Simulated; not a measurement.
# Sr2Ca: a trial structure relaxed

Aim: relax Sr2Ca from this start, tetragonal zirconia type (P4_2/nmc, No. 137), and see where it ends.

Method: DFT PBE, scalar-relativistic, plane waves, PAW.

### Step 1. Starting point

It takes space group P4_2/nmc (No. 137, tetragonal). The conventional cell has a = 5.175 Å, b = 5.175 Å, c = 7.450 Å, α = 90.00°, β = 90.00°, γ = 90.00°. Around Sr (site symmetry 2mm) lie 4 Ca at 3.00 to 3.40 Å. Around Ca (site symmetry -4m2) lie 8 Sr at 3.00 to 3.40 Å.

Coordinates:

```cif
data_structure
_symmetry_space_group_name_H-M 'P4_2/nmc:1'
_symmetry_Int_Tables_number 137
_cell_length_a 5.1749
_cell_length_b 5.1749
_cell_length_c 7.4499
_cell_angle_alpha 90.000
_cell_angle_beta 90.000
_cell_angle_gamma 90.000
_cell_volume 199.50
loop_
_atom_site_label
_atom_site_type_symbol
_atom_site_symmetry_multiplicity
_atom_site_Wyckoff_symbol
_atom_site_fract_x
_atom_site_fract_y
_atom_site_fract_z
_atom_site_occupancy
Sr1 Sr 4 d 0.00000 0.50000 0.20300 1
Ca1 Ca 2 a 0.00000 0.00000 0.00000 1
```

### Step 2. Quick check of gap, pressure and forces

Input file input.yaml:

```yaml
crystal:
  lattice:
    - [5.17489755, 0.0, 0.0]
    - [0.0, 5.17489755, 0.0]
    - [0.0, 0.0, 7.4498608538]
  atoms:
    - { symbol: Sr, position: [0.0, 0.5, 0.203] }
    - { symbol: Sr, position: [0.0, 0.5, 0.703] }
    - { symbol: Sr, position: [0.5, 0.0, 0.297] }
    - { symbol: Sr, position: [0.5, 0.0, 0.797] }
    - { symbol: Ca, position: [0.0, 0.0, 0.0] }
    - { symbol: Ca, position: [0.5, 0.5, 0.5] }
basis:
  ecutwfc: 420
kpoints:
  mp_grid: { grid: [4, 4, 4] }
hamiltonian:
  xc: pbe
scf:
  occupations: { method: gaussian, width: 0.1 }
  lower_state_search: "off"
output:
  forces: true
  stress: true
  eigenvalues: true
```

Launch:

```
$ dft run input.yaml --threads 1 --pin off --max-ram 2560MiB --backend cpu --events-out ev --progress --plain --runs-dir out
```

The log of the run, cut to the lines that bear on the results:

```text
[...]
SCF converged after 6 iterations
Free energy (F): -17802.950781 eV
[...]
E sigma→0 (E₀):  -17802.918073 eV
Entropy (-TS):   -0.065417 eV (-10.903 meV/atom)
Fermi energy:    8.365365 eV
[...]
--- Forces (eV/Å), atoms counted from 1 ---
  atom   1  Sr     0.00000000     0.00000000     0.31989005
  atom   2  Sr     0.00000000     0.00000000     0.31989005
  atom   3  Sr    -0.00000000     0.00000000    -0.31989005
  atom   4  Sr    -0.00000000     0.00000000    -0.31989005
  atom   5  Ca     0.00000000     0.00000000    -0.00000000
  atom   6  Ca    -0.00000000     0.00000000     0.00000000
[...]
--- Stress (GPa, compression-positive) ---
       13.504612       0.000000       0.000000
        0.000000      13.504612       0.000000
        0.000000       0.000000      12.897190
  P = ⅓ Tr σ = 13.3021 GPa (133.021 kbar)
--- Band table (eV; the first three rows and the last of 18) ---
[...]
```

Wall time 6.5 s (1 thread of Arm Neoverse V2, shared host); peak memory 0.4 GiB.

From the probe: pressure 13.3 GPa, largest force 0.32 eV/Å, gap on this mesh none (metal). Stress or forces are large, so a loose relaxation on a coarse mesh comes first.

### Step 3. Coarse relaxation

Changes to input.yaml since step 2:

```diff
@@ -25 +25,6 @@
   eigenvalues: true
+relax:
+  adjacent_minimum: "off"
+  f_tol: 0.04
+  max_steps: 70
+  cell: { stress_tol: 0.4 }
```

Launch:

```
$ dft run input.yaml --threads 1 --pin off --max-ram 2560MiB --backend cpu --events-out ev --progress --plain --runs-dir out
```

The log of the run:

```text
Warning: RAYON_NUM_THREADS=1 ignored (pool sized by the plan → 1); use --threads N
Engine: dft, aarch64-unknown-linux-gnu
Pseudopotentials: kind: paw
Pseudopotential: Sr, paw, valence charge 10, recommended cutoff 420 eV (normal), Sr.paw
Pseudopotential: Ca, paw, valence charge 10, recommended cutoff 420 eV (normal), Ca.paw
Functional definition: PBE
  parameter kappa = 0.804
  parameter beta = 0.06672455060314922
  exchange = pbe_x(kappa = kappa, mu = beta*pi^2/3)
  correlation = pbe_c(beta = beta)
Crystal: 6 atoms, lattice volume = 199.504 Å³
Basis set: ecut = 420 eV, 3913 PW (Γ), exchange–correlation on 72×72×100 points (8 copies of the dense FFT grid, shifted against one another)
Bands: 36, of which v1, the nominal top of the filled ones, is band 30 counted from 1 (29 counted from 0)
Symmetry: 16 space group operations
Space group: P42/nmc (ITA 137), of the structure as read, at distance tolerance 5.8e-5 Å
k-points: 18 of 64
Non-local potential: Sr, projectors of the file, l = 0: 3, l = 1: 2, l = 2: 2
Non-local potential: Ca, projectors of the file, l = 0: 3, l = 1: 2, l = 2: 2
PAW form: soft (Blöchl's): semilocal exchange-correlation on the pseudo side does not see the compensation charge
PAW one-centre angular grid: Sr, 110 points (default); XC on 64 Gauss nodes
PAW one-centre angular grid: Ca, 110 points (default); XC on 64 Gauss nodes
Initial density: superposition of atomic densities (neutral atoms: chi_scale 0, normalization atom), corrected by the library's trained network
Initial wavefunctions: pseudopotential atomic-orbital guess
Functional: x = pbe(κ = 0.804, μ = 0.2195149727645171), c = pbe(β = 0.06672455060314922)
SCF iter   1: F=—  HF=-17802.944152 eV  |F-HF|=—  |Δ(HF+E_count)|=         —  Δρ=2.53e-3  dr2=1.62e-2  ethr=1.77e-3  ⟨swp⟩=10.9  Hψ=3539  notcnv=0
preconditioner: auto → Kerker (q_TF=auto, 2.233 Å⁻¹)  [metal: Δε(μ)=0.003 eV  Ē_g=1.620 eV  σ=0.100 eV  W_gap=0.02  n_scr=36 (ndim 8)  ℏωp=9.1 eV  f_vac=0.000  D(μ)=13.07/eV (n_scr^D=128)]
SCF iter   2: F=—  HF=-17802.950419 eV  |F-HF|=—  |Δ(HF+E_count)|=   6.27e-3  Δρ=1.53e-3  dr2=6.72e-3  ethr=2.70e-5  ⟨swp⟩=3.3  Hψ=1540  notcnv=0
SCF iter   3: F=—  HF=-17802.950891 eV  |F-HF|=—  |Δ(HF+E_count)|=   4.72e-4  Δρ=3.84e-4  dr2=4.04e-4  ethr=1.12e-5  ⟨swp⟩=3.0  Hψ=1200  notcnv=0
SCF iter   4: F=—  HF=-17802.950865 eV  |F-HF|=—  |Δ(HF+E_count)|=   2.57e-5  Δρ=1.44e-4  dr2=3.56e-5  ethr=6.74e-7  ⟨swp⟩=2.1  Hψ=809  notcnv=0
SCF iter   5: F=—  HF=-17802.950780 eV  |F-HF|=—  |Δ(HF+E_count)|=   8.51e-5  Δρ=2.89e-5  dr2=2.01e-6  ethr=5.93e-8  ⟨swp⟩=2.9  Hψ=1178  notcnv=0
SCF iter   6: F=-17802.950781 eV  HF=-17802.950781 eV  |F-HF|=4.30e-8  |Δ(HF+E_count)|=   7.14e-7  Δρ=6.53e-6  dr2=8.96e-8  ethr=1.67e-10  ⟨swp⟩=7.3  Hψ=3577  notcnv=0
SCF 1 converged in 6 iterations: F = -17802.950781 eV  dr2 = 8.96e-8
relax step   1: F+E_penalty+E_count = -17802.95078109 eV  Δ(F+E_penalty+E_count) = +0.000e0 eV  max|allowed force component| = 3.199e-1 eV/Å  Δτ_max = 0.0000 Å  P = +13.302 GPa  Ω = 199.504 Å³  (6 SCF iters, dr2 threshold 1.00e-7 eV, accepted)
Crystal: 6 atoms, lattice volume = 229.728 Å³
Basis set: ecut = 420 eV, 4447 PW (Γ), exchange–correlation on 72×72×100 points (8 copies of the dense FFT grid, shifted against one another)
Initial density: handed on by an earlier stage of this run
Initial wavefunctions: those handed on with the density
iter 1 solved again at ethr=1.08e-4 eV; its pass at ethr=3.10e-3 eV (dr2=6.46e-2 eV) is discarded
SCF iter   1: F=—  HF=-17805.115567 eV  |F-HF|=—  |Δ(HF+E_count)|=         —  Δρ=4.64e-3  dr2=6.95e-2  ethr=1.08e-4  ⟨swp⟩=1.8  Hψ=3647  notcnv=0
preconditioner: auto → Kerker (q_TF=auto, 2.181 Å⁻¹)  [metal: Δε(μ)=0.008 eV  Ē_g=1.662 eV  σ=0.100 eV  W_gap=0.05  n_scr=36 (ndim 8)  ℏωp=8.5 eV  f_vac=0.000  D(μ)=9.46/eV (n_scr^D=90)]
SCF iter   2: F=—  HF=-17805.103900 eV  |F-HF|=—  |Δ(HF+E_count)|=   1.17e-2  Δρ=2.67e-3  dr2=2.46e-2  ethr=1.08e-4  ⟨swp⟩=1.8  Hψ=710  notcnv=0
SCF iter   3: F=—  HF=-17805.098801 eV  |F-HF|=—  |Δ(HF+E_count)|=   5.10e-3  Δρ=4.47e-4  dr2=8.04e-4  ethr=4.11e-5  ⟨swp⟩=3.1  Hψ=1167  notcnv=0
SCF iter   4: F=—  HF=-17805.098719 eV  |F-HF|=—  |Δ(HF+E_count)|=   8.18e-5  Δρ=1.24e-4  dr2=9.51e-5  ethr=1.34e-6  ⟨swp⟩=2.0  Hψ=911  notcnv=0
SCF iter   5: F=—  HF=-17805.098725 eV  |F-HF|=—  |Δ(HF+E_count)|=   5.92e-6  Δρ=4.70e-5  dr2=1.24e-5  ethr=1.59e-7  ⟨swp⟩=2.0  Hψ=761  notcnv=0
SCF iter   6: F=—  HF=-17805.098724 eV  |F-HF|=—  |Δ(HF+E_count)|=   1.05e-6  Δρ=1.29e-5  dr2=8.90e-7  ethr=2.06e-8  ⟨swp⟩=2.0  Hψ=766  notcnv=0
SCF iter   7: F=-17805.098724 eV  HF=-17805.098724 eV  |F-HF|=1.03e-9  |Δ(HF+E_count)|=   5.14e-8  Δρ=3.37e-6  dr2=3.55e-8  ethr=1.00e-9  ⟨swp⟩=8.9  Hψ=3060  notcnv=0
SCF 2 converged in 7 iterations: F = -17805.098724 eV  dr2 = 3.55e-8
relax step   2: F+E_penalty+E_count = -17805.09872356 eV  Δ(F+E_penalty+E_count) = -2.148e0 eV  max|allowed force component| = 2.698e-1 eV/Å  Δτ_max = 0.0293 Å  P = +9.240 GPa  Ω = 229.728 Å³  energy of the carried Pulay correction = -7.719e-4 eV  (7 SCF iters, dr2 threshold 6.00e-7 eV, accepted)
Crystal: 6 atoms, lattice volume = 261.596 Å³
Basis set: ecut = 420 eV, 5175 PW (Γ), exchange–correlation on 72×72×100 points (8 copies of the dense FFT grid, shifted against one another)
iter 1 solved again at ethr=4.88e-5 eV; its pass at ethr=3.10e-3 eV (dr2=2.93e-2 eV) is discarded
SCF iter   1: F=—  HF=-17806.636586 eV  |F-HF|=—  |Δ(HF+E_count)|=         —  Δρ=2.77e-3  dr2=3.20e-2  ethr=4.88e-5  ⟨swp⟩=3.6  Hψ=4108  notcnv=0
preconditioner: auto → Kerker (q_TF=auto, 2.135 Å⁻¹)  [metal: Δε(μ)=0.092 eV  Ē_g=1.697 eV  σ=0.100 eV  W_gap=0.42  n_scr=36 (ndim 8)  ℏωp=8.0 eV  f_vac=0.000  D(μ)=6.60/eV (n_scr^D=36)]
SCF iter   2: F=—  HF=-17806.631339 eV  |F-HF|=—  |Δ(HF+E_count)|=   5.25e-3  Δρ=1.57e-3  dr2=1.15e-2  ethr=4.88e-5  ⟨swp⟩=1.9  Hψ=700  notcnv=0
SCF iter   3: F=—  HF=-17806.628789 eV  |F-HF|=—  |Δ(HF+E_count)|=   2.55e-3  Δρ=2.56e-4  dr2=5.82e-4  ethr=1.91e-5  ⟨swp⟩=2.0  Hψ=759  notcnv=0
SCF iter   4: F=—  HF=-17806.629259 eV  |F-HF|=—  |Δ(HF+E_count)|=   4.70e-4  Δρ=8.60e-5  dr2=5.99e-5  ethr=9.71e-7  ⟨swp⟩=2.1  Hψ=774  notcnv=0
SCF iter   5: F=—  HF=-17806.629247 eV  |F-HF|=—  |Δ(HF+E_count)|=   1.17e-5  Δρ=3.62e-5  dr2=9.78e-6  ethr=9.98e-8  ⟨swp⟩=2.2  Hψ=878  notcnv=0
SCF iter   6: F=-17806.629246 eV  HF=-17806.629246 eV  |F-HF|=4.79e-8  |Δ(HF+E_count)|=   1.53e-6  Δρ=9.33e-6  dr2=4.47e-7  ethr=1.00e-9  ⟨swp⟩=7.7  Hψ=3565  notcnv=0
SCF 3 converged in 6 iterations: F = -17806.629246 eV  dr2 = 4.47e-7
relax step   3: F+E_penalty+E_count = -17806.62924568 eV  Δ(F+E_penalty+E_count) = -1.531e0 eV  max|allowed force component| = 2.726e-1 eV/Å  Δτ_max = 0.0403 Å  P = +5.795 GPa  Ω = 261.596 Å³  energy of the carried Pulay correction = -1.477e-3 eV  (6 SCF iters, dr2 threshold 6.00e-7 eV, accepted)
[... 11 lines left out ...]
relax step   4: F+E_penalty+E_count = -17807.68782681 eV  Δ(F+E_penalty+E_count) = -1.059e0 eV  max|allowed force component| = 1.966e-1 eV/Å  Δτ_max = 0.0839 Å  P = +3.060 GPa  Ω = 297.327 Å³  energy of the carried Pulay correction = -2.163e-3 eV  (6 SCF iters, dr2 threshold 6.00e-7 eV, accepted)
[... 11 lines left out ...]
relax step   5: F+E_penalty+E_count = -17808.23881255 eV  Δ(F+E_penalty+E_count) = -5.510e-1 eV  max|allowed force component| = 7.914e-2 eV/Å  Δτ_max = 0.1137 Å  P = +1.041 GPa  Ω = 335.852 Å³  energy of the carried Pulay correction = -2.802e-3 eV  (6 SCF iters, dr2 threshold 6.00e-7 eV, accepted)
[... 10 lines left out ...]
relax step   6: F+E_penalty+E_count = -17808.33372123 eV  Δ(F+E_penalty+E_count) = -9.491e-2 eV  max|allowed force component| = 4.634e-3 eV/Å  Δτ_max = 0.0778 Å  P = +0.041 GPa  Ω = 360.071 Å³  energy of the carried Pulay correction = -3.161e-3 eV  (5 SCF iters, dr2 threshold 6.00e-7 eV, accepted)
[... 11 lines left out ...]
relax step   7: F+E_penalty+E_count = -17808.43069458 eV  Δ(F+E_penalty+E_count) = -9.697e-2 eV  max|allowed force component| = 4.592e-3 eV/Å  Δτ_max = 0.0000 Å  P = +0.453 GPa  Ω = 360.071 Å³  stress off target by 4.66e-1 GPa  SCF on the basis re-selected at this cell (its energy is not comparable with the rows above)  (6 SCF iters)
[... 11 lines left out ...]
relax step   8: F+E_penalty+E_count = -17808.45129439 eV  Δ(F+E_penalty+E_count) = -2.060e-2 eV  max|allowed force component| = 5.287e-3 eV/Å  Δτ_max = 0.0109 Å  P = +0.132 GPa  Ω = 371.615 Å³  energy of the carried Pulay correction = -1.969e-4 eV  (5 SCF iters, dr2 threshold 5.43e-7 eV, accepted)
Basis set: ecut = 420 eV, 7307 PW (Γ), exchange–correlation on 90×90×128 points (8 copies of the dense FFT grid, shifted against one another)
iter 1 solved again at ethr=1.96e-7 eV; its pass at ethr=3.10e-3 eV (dr2=1.18e-4 eV) is discarded
SCF iter   1: F=—  HF=-17808.451475 eV  |F-HF|=—  |Δ(HF+E_count)|=         —  Δρ=1.88e-5  dr2=2.33e-7  ethr=1.96e-7  ⟨swp⟩=6.8  Hψ=5783  notcnv=0
preconditioner: auto → Resta (q_TF=auto, 2.013 Å⁻¹)  ε∞=16.0  [insulator: Δε(μ)=0.114 eV  Ē_g=1.720 eV  σ=0.100 eV  W_gap=0.52  n_scr=48 (ndim 8)  ℏωp=6.7 eV  f_vac=0.000  D(μ)=8.32/eV (n_scr^D=48)  ε∞_Penn≈16.0]
SCF iter   2: F=—  HF=-17808.451495 eV  |F-HF|=—  |Δ(HF+E_count)|=   2.01e-5  Δρ=9.62e-6  dr2=8.15e-8  ethr=3.89e-10  ⟨swp⟩=3.6  Hψ=1461  notcnv=0
SCF iter   3: F=—  HF=-17808.451495 eV  |F-HF|=—  |Δ(HF+E_count)|=   2.81e-7  Δρ=8.42e-7  dr2=1.04e-8  ethr=1.36e-10  ⟨swp⟩=2.2  Hψ=1179  notcnv=0
SCF iter   4: F=-17808.451495 eV  HF=-17808.451495 eV  |F-HF|=2.07e-10  |Δ(HF+E_count)|=  8.91e-10  Δρ=4.30e-7  dr2=2.34e-9  ethr=6.40e-12  ⟨swp⟩=6.6  Hψ=2545  notcnv=0
SCF 9 converged in 4 iterations: F = -17808.451495 eV  dr2 = 2.34e-9
relax step   9: F+E_penalty+E_count = -17808.45149507 eV  Δ(F+E_penalty+E_count) = -2.007e-4 eV  max|allowed force component| = 5.272e-3 eV/Å  Δτ_max = 0.0000 Å  P = +0.132 GPa  Ω = 371.615 Å³  stress off target by 1.36e-1 GPa  SCF on the basis re-selected at this cell (its energy is not comparable with the rows above)  (4 SCF iters)
basis re-selected at this cell: Δ(F+E_penalty+E_count) = -2.007e-4 eV, ΔP = -0.000 GPa vs the last step (what re-selecting the basis moved, of the pressure what is left beyond the Pulay correction that the steps carried, after the strain that the cell walked since its last selection, with what the two solves' SCF thresholds leave and, on support functions, any second-order correction that the steps lacked; it is no measure of the basis error at this ecutwfc). The dense FFT grid was sized anew with the basis: this SCF ran on 45×45×64 points, the steps before it on 45×45×60, so part of this shift can come from that change (see relax.cell in the input reference). This SCF's stress stands 1.36e-1 GPa from its target on what of the cell is left free (relax.cell.stress_tol is 4.00e-1 GPa) and its largest allowed force component is 5.27e-3 eV/Å (relax.f_tol is 4.00e-2 eV/Å): within both
SCF converged after 4 iterations
Free energy (F): -17808.451495 eV
Harris-Foulkes:  -17808.451495 eV  (|F-HF|=2.07e-10)
Internal energy: -17808.409872 eV  (E = F + TS)
E sigma→0 (E₀):  -17808.430684 eV
Entropy (-TS):   -0.041623 eV (-6.937 meV/atom)
Fermi energy:    3.651812 eV
--- Per-component energies (eV) ---
  E_band       = -992.972801
  E_kinetic    = 1512.215894
  E_local      = -5355.477192  (includes V_loc(G=0)·N_el)
  E_nonlocal   = 939.721592
  E_hartree    = 1587.078642
  E_xc         = -953.577581
  E_vxc        = -971.604775  (∫ρ·V_xc dr)
  E_paw        = -12495.433686  (= ΣΔE_a)
  E_vpaw       = -291.984480  (= ΣTr[D̂ρ^β])
  E_aug_tail   = -0.000018  (compensation charges beyond the density's cutoff)
  E_ewald      = -3042.937525
  E_smearing   = -0.041623  (= −TS)
  E_closure    = 0.000000  (closes the sum)
  Σ components = -17808.451495   (vs F -17808.451495, Δ=0.00e0)
--- Forces (eV/Å), atoms counted from 1 ---
  atom   1  Sr    -0.00000000     0.00000000    -0.00527204
  atom   2  Sr     0.00000000    -0.00000000    -0.00527204
  atom   3  Sr     0.00000000    -0.00000000     0.00527204
  atom   4  Sr    -0.00000000     0.00000000     0.00527204
  atom   5  Ca     0.00000000    -0.00000000    -0.00000000
  atom   6  Ca    -0.00000000     0.00000000     0.00000000
  max |Σ_I F_I| component: 3.58e-18 eV/Å
--- Stress (GPa, compression-positive) ---
        0.136239      -0.000000      -0.000000
       -0.000000       0.136239      -0.000000
       -0.000000      -0.000000       0.123526
  P = ⅓ Tr σ = 0.1320 GPa (1.320 kbar)
--- Band table (eV; the first three rows and the last of 18) ---
  k-point 0: bands = ["-38.8920", "-38.8920", "-33.1646", "-33.1627", "-33.1606", "-33.1587", "-19.8780", "-19.8780", "-19.8777", "-19.8777", "-19.8770", "-19.8768", "-15.1644", "-15.1599", "-15.1599", "-15.1558", "-15.1558", "-15.1526", "-15.1103", "-15.1103", "-15.1082", "-15.1065", "-15.1065", "-15.0996", "0.2531", "2.0372", "2.2010", "3.2329", "3.3910", "4.0023", "4.0042", "4.0516", "4.0598", "4.0598", "4.2450", "4.2450"]
  k-point 1: bands = ["-38.8920", "-38.8920", "-33.1643", "-33.1630", "-33.1604", "-33.1590", "-19.8780", "-19.8780", "-19.8777", "-19.8777", "-19.8770", "-19.8768", "-15.1593", "-15.1593", "-15.1564", "-15.1564", "-15.1563", "-15.1449", "-15.1165", "-15.1098", "-15.1098", "-15.1075", "-15.1071", "-15.1071", "0.3869", "1.3734", "2.8698", "3.3960", "3.5126", "3.8587", "3.9758", "4.0860", "4.0880", "4.0880", "4.2183", "4.2183"]
  k-point 2: bands = ["-38.8920", "-38.8920", "-33.1636", "-33.1636", "-33.1597", "-33.1597", "-19.8778", "-19.8778", "-19.8778", "-19.8778", "-19.8769", "-19.8769", "-15.1581", "-15.1581", "-15.1576", "-15.1576", "-15.1365", "-15.1365", "-15.1262", "-15.1262", "-15.1087", "-15.1087", "-15.1082", "-15.1082", "0.7743", "0.7743", "3.4412", "3.4412", "3.8024", "3.8024", "3.8355", "3.8355", "4.1531", "4.1531", "4.1547", "4.1547"]
  k-point 17: bands = ["-38.8920", "-38.8920", "-33.1617", "-33.1617", "-33.1617", "-33.1617", "-19.8777", "-19.8777", "-19.8777", "-19.8777", "-19.8774", "-19.8774", "-15.1648", "-15.1648", "-15.1628", "-15.1628", "-15.1307", "-15.1307", "-15.1307", "-15.1307", "-15.1044", "-15.1044", "-15.1039", "-15.1039", "2.2303", "2.2303", "2.5258", "2.5258", "2.5258", "2.5258", "3.2796", "3.2796", "4.5314", "4.5314", "4.5314", "4.5314"]
--- Relaxed structure (7 steps of the walk, 7 accepted, 2 SCFs on fresh bases) ---
  F+E_penalty+E_count = -17808.45149507 eV   max|allowed force component| = 5.272e-3 eV/Å   (the final SCF, on the basis selected at the relaxed cell)
  cell:  # Å, volume = 371.6153 Å³
    - [6.401386138965506, 5.969799267105455e-34, 7.408947304711234e-34]
    - [5.3728193403949095e-33, 6.401386138965506, 1.7056569334587014e-34]
    - [1.0666032701117966e-33, 2.455489542703417e-34, 9.068711467171717]
  atoms:
    - { symbol: Sr, position: [-3.7052012595481654e-34, 0.5, 0.2507902674121657] }
    - { symbol: Sr, position: [-6.04869501983785e-34, 0.5, 0.7507902674121656] }
    - { symbol: Sr, position: [0.5, -2.912406430798387e-34, 0.24920973258783422] }
    - { symbol: Sr, position: [0.5, 5.330527577168422e-36, 0.7492097325878344] }
    - { symbol: Ca, position: [2.4704572353095124e-34, 2.6701097227452775e-34, 6.9855941339842575e-19] }
    - { symbol: Ca, position: [0.5, 0.5, 0.5] }
```

Wall time 76 s (1 thread of Arm Neoverse V2, shared host); peak memory 0.55 GiB.

Step by step:

| step | E - E(step 1) (eV/cell) | largest force component (eV/Å) | pressure (GPa) | volume (Å³) |
| --- | --- | --- | --- | --- |
| 1 | 0.0000 | 0.3199 | 13.30 | 199.50 |
| 2 | -2.1479 | 0.2698 | 9.24 | 229.73 |
| 3 | -3.6785 | 0.2726 | 5.79 | 261.60 |
| 4 | -4.7370 | 0.1966 | 3.06 | 297.33 |
| 5 | -5.2880 | 0.0791 | 1.04 | 335.85 |
| 6 | -5.3829 | 0.0046 | 0.04 | 360.07 |
| 7 | -5.4799 | 0.0046 | 0.45 | 360.07 |
| 8 | -5.5005 | 0.0053 | 0.13 | 371.62 |
| 9 | -5.5007 | 0.0053 | 0.13 | 371.62 |

Step 1 is the start. Steps 7, 9 each repeat the geometry before them on a plane-wave basis chosen anew, so the energy can jump there without any move.

|  | before | after | change |
| --- | --- | --- | --- |
| a (Å) | 5.175 | 6.401 | +23.7 % |
| b (Å) | 5.175 | 6.401 | +23.7 % |
| c (Å) | 7.450 | 9.069 | +21.7 % |
| volume (Å³/atom) | 33.25 | 61.94 | +86.3 % |
| shortest distance (Å) | 2.997 | 3.918 | +30.7 % |
| space group (0.01 Å) | P4_2/nmc | P4_2/nmc | same |

The run keeps the 16 symmetry operations of the start, so it could not have lowered the symmetry.

(Continued in part 2 of 2.)
